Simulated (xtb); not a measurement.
**C3H8Si2 (SMILES C#CC[SiH2][SiH3]) at GFN2-xTB**

Aim: an optimisation with harmonic vibrations of C3H8Si2. 

Program for the calculation: xtb 6.7.1.

3 further runs of the same task are left out: 3 set aside as unsound or not needed.

### 1 The molecule

C3H8Si2: 13 atoms, total charge 0, spin state singlet. As SMILES, `C#CC[SiH2][SiH3]`. All atoms were displaced at random from a relaxed shape. The run starts from this shape.

Bond lengths: C1–C2 1.327 Å, C2–C3 1.401 Å, C3–Si4 1.839 Å, Si4–Si5 2.441 Å, C1–H6 0.905 Å, C3–H7 1.062 Å, C3–H8 1.110 Å, Si4–H9 1.473 Å, Si4–H10 1.425 Å, Si5–H11 1.463 Å, Si5–H12 1.551 Å, Si5–H13 1.440 Å. Some angles: C1–C2–C3 176.1°, C2–C3–Si4 114.5°, C3–Si4–Si5 109.4°, C2–C1–H6 175.4°, C2–C3–H7 101.9°, C2–C3–H8 103.3°, Si4–C3–H7 107.8°, Si4–C3–H8 115.1°, C3–Si4–H9 108.5°, C3–Si4–H10 108.9°.

### 2 An optimisation with harmonic vibrations at GFN2-xTB

File .CHRG:

```
0
```

File .UHF:

```
0
```

File mol.xyz:

```xyz
13

C     -1.74066     0.72484     1.99545
C     -0.49141     0.41759     1.66965
C      0.80409     0.10984     1.23468
Si     1.10881     0.44248    -0.54834
Si    -0.45568    -0.86034    -1.89414
H     -2.57155     0.93363     2.28717
H      1.39188     0.79271     1.79759
H      0.93430    -0.94768     1.54574
H      0.89062     1.87737    -0.79928
H      2.47193     0.15279    -0.84490
H     -0.17915    -2.28182    -1.68320
H     -1.91622    -0.58656    -1.45007
H     -0.26223    -0.52624    -3.28149
```

The run is started by

```
$ xtb --ohess vtight --gfn2 -- mol.xyz | tee run.log
```

Output:

```text
* xtb version 6.7.1
[...]
          :  # basis functions                  40          :
[...]
          :  # electrons                        28          :
[...]
          :  Hamiltonian                  GFN2-xTB          :
[...]
          :  net charge                          0          :
          :  unpaired electrons                  0          :
[...]
   *** convergence criteria satisfied after 14 iterations ***
[...]
   *** GEOMETRY OPTIMIZATION CONVERGED AFTER 18 ITERATIONS ***
[...]
   *** convergence criteria satisfied after 3 iterations ***
[...]
         ::                     SUMMARY                     ::
         :::::::::::::::::::::::::::::::::::::::::::::::::::::
         :: total energy             -13.866750890707 Eh    ::
         :: gradient norm              0.000059258095 Eh/a0 ::
         :: HOMO-LUMO gap              4.400210357766 eV    ::
         ::.................................................::
         :: SCC energy               -14.122232418863 Eh    ::
         :: -> isotropic ES            0.021142606239 Eh    ::
         :: -> anisotropic ES          0.003092360639 Eh    ::
         :: -> anisotropic XC          0.013798093379 Eh    ::
         :: -> dispersion             -0.009073577740 Eh    ::
         :: repulsion energy           0.255481528156 Eh    ::
         :: add. restraining           0.000000000000 Eh    ::
         :: total charge              -0.000000000000 e     ::
         :::::::::::::::::::::::::::::::::::::::::::::::::::::
[...]
        14        2.0000           -0.3677528             -10.0071 (HOMO)
        15                         -0.2060481              -5.6069 (LUMO)
[...]
     #   Z          covCN         q      C6AA      α(0)
     1   6 C        1.909    -0.129    34.728     9.517
     2   6 C        1.994    -0.040    32.115     9.152
     3   6 C        3.699    -0.137    23.317     6.906
     4  14 Si       3.680     0.381   100.278    19.186
     5  14 Si       3.696     0.364   100.616    19.212
     6   1 H        0.928     0.062     2.174     2.306
     7   1 H        0.924     0.036     2.509     2.477
     8   1 H        0.924     0.029     2.604     2.524
     9   1 H        0.916    -0.105     5.741     3.748
    10   1 H        0.916    -0.111     5.972     3.822
    11   1 H        0.917    -0.114     6.067     3.852
    12   1 H        0.918    -0.110     5.914     3.804
    13   1 H        0.918    -0.125     6.533     3.998
[...]
     #   Z sym  total        # sym  WBO       # sym  WBO       # sym  WBO
 ---------------------------------------------------------------------------
     1   6 C    3.974 --     2 C    2.869     6 H    0.973
     2   6 C    3.978 --     1 C    2.869     3 C    1.087
     3   6 C    3.978 --     2 C    1.087     8 H    0.961     7 H    0.960
                             4 Si   0.849
     4  14 Si   3.628 --     9 H    0.894    10 H    0.889     5 Si   0.851
                             3 C    0.849
     5  14 Si   3.658 --    13 H    0.902    12 H    0.901    11 H    0.900
                             4 Si   0.851
     6   1 H    0.996 --     1 C    0.973
     7   1 H    0.998 --     3 C    0.960
     8   1 H    0.999 --     3 C    0.961
     9   1 H    0.989 --     4 Si   0.894
    10   1 H    0.988 --     4 Si   0.889
[...]
molecular dipole:
                 x           y           z       tot (Debye)
 q only:        0.341      -0.044      -0.385
   full:        0.222      -0.056      -0.091       0.628
molecular quadrupole (traceless):
[...]
 projected vibrational frequencies (cm⁻¹)
eigval :       -0.00     0.00     0.00     0.00     0.00     0.00
eigval :       10.06    48.79   103.29   157.52   288.91   344.69
eigval :      382.68   439.28   464.17   473.53   573.95   615.39
eigval :      628.77   653.63   731.84   762.29   789.95   814.46
eigval :      816.59   823.18  1015.99  1115.52  1197.71  1439.11
eigval :     2168.78  2193.94  2222.63  2231.76  2251.78  2287.61
eigval :     2945.30  2961.87  3398.33
 reduced masses (amu)
[...]
         ::                  THERMODYNAMIC                  ::
         :::::::::::::::::::::::::::::::::::::::::::::::::::::
         :: total free energy         -13.815378869642 Eh   ::
         ::.................................................::
         :: total energy              -13.866750890832 Eh   ::
         :: zero point energy           0.085097090281 Eh   ::
         :: G(RRHO) w/o ZPVE           -0.033725069091 Eh   ::
         :: G(RRHO) contrib.            0.051372021190 Eh   ::
         :::::::::::::::::::::::::::::::::::::::::::::::::::::
[...]
          | TOTAL ENERGY              -13.866750890832 Eh   |
          | TOTAL ENTHALPY            -13.771683077803 Eh   |
          | TOTAL FREE ENERGY         -13.815378869642 Eh   |
          | GRADIENT NORM               0.000059566802 Eh/α |
[...]
```

Standard error:

```text
normal termination of xtb
```

It also wrote xtbopt.xyz:

```text
13
 energy: -13.866750890707 gnorm: 0.000059258095 xtb: 6.7.1
C           -1.68907344097466        0.69928349153035        1.97882040978014
C           -0.56087951087526        0.43543323275904        1.67625777355337
C            0.78802130877882        0.13093037918423        1.27523716219894
Si           1.04392027803346        0.44121604042145       -0.60286172587153
Si          -0.43494236160103       -0.82878259948674       -1.84208398033846
H           -2.67130195508366        0.92497317868010        2.26849388525996
H            1.47794950799178        0.74479442119830        1.85846373925552
H            1.00105855987687       -0.91420241631042        1.51364004540009
H            0.90732580545631        1.89057755005260       -0.80917506791396
H            2.46262594629537        0.13026355746804       -0.84892649211440
H           -0.19429855881156       -2.26809845913791       -1.68942889041270
H           -1.83277927729503       -0.59575157754022       -1.47506913909831
H           -0.31289489933307       -0.54202666849946       -3.27450810030280
```

Run time: 0.74 s. Hardware: 1 thread of Intel Xeon at 2.70GHz, shared host.

### 3 Summary of results

Level: GFN2-xTB.

| quantity | value |
| --- | --- |
| total energy at the end | -13.86675 Eh |
| dipole moment | 0.63 D |
| HOMO energy | -10.01 eV |
| LUMO energy | -5.61 eV |
| HOMO–LUMO gap | 4.40 eV |
| dispersion energy | -23.82 kJ/mol |
| mean polarisability (D4 model) | 90.5 bohr³ |
| lowest harmonic wavenumber | 10 cm⁻¹ |
| highest harmonic wavenumber | 3398 cm⁻¹ |
| zero-point energy | 223.4 kJ/mol |

**Reading.** At the final geometry: Bond lengths: C1–C2 1.197 Å, C2–C3 1.440 Å, C3–Si4 1.921 Å, Si4–Si5 2.310 Å, C1–H6 1.049 Å, C3–H7 1.092 Å, C3–H8 1.093 Å, Si4–H9 1.470 Å, Si4–H10 1.473 Å, Si5–H11 1.467 Å, Si5–H12 1.464 Å, Si5–H13 1.466 Å. Some angles: C1–C2–C3 178.4°, C2–C3–Si4 111.3°, C3–Si4–Si5 110.5°, C2–C1–H6 178.6°, C2–C3–H7 108.9°, C2–C3–H8 108.9°, Si4–C3–H7 110.3°, Si4–C3–H8 110.0°, C3–Si4–H9 106.5°, C3–Si4–H10 104.9°. All 33 modes are real, though the softest (10 cm⁻¹) is within numerical noise. Mulliken charges run from -0.14 on C3 to +0.38 on Si4.
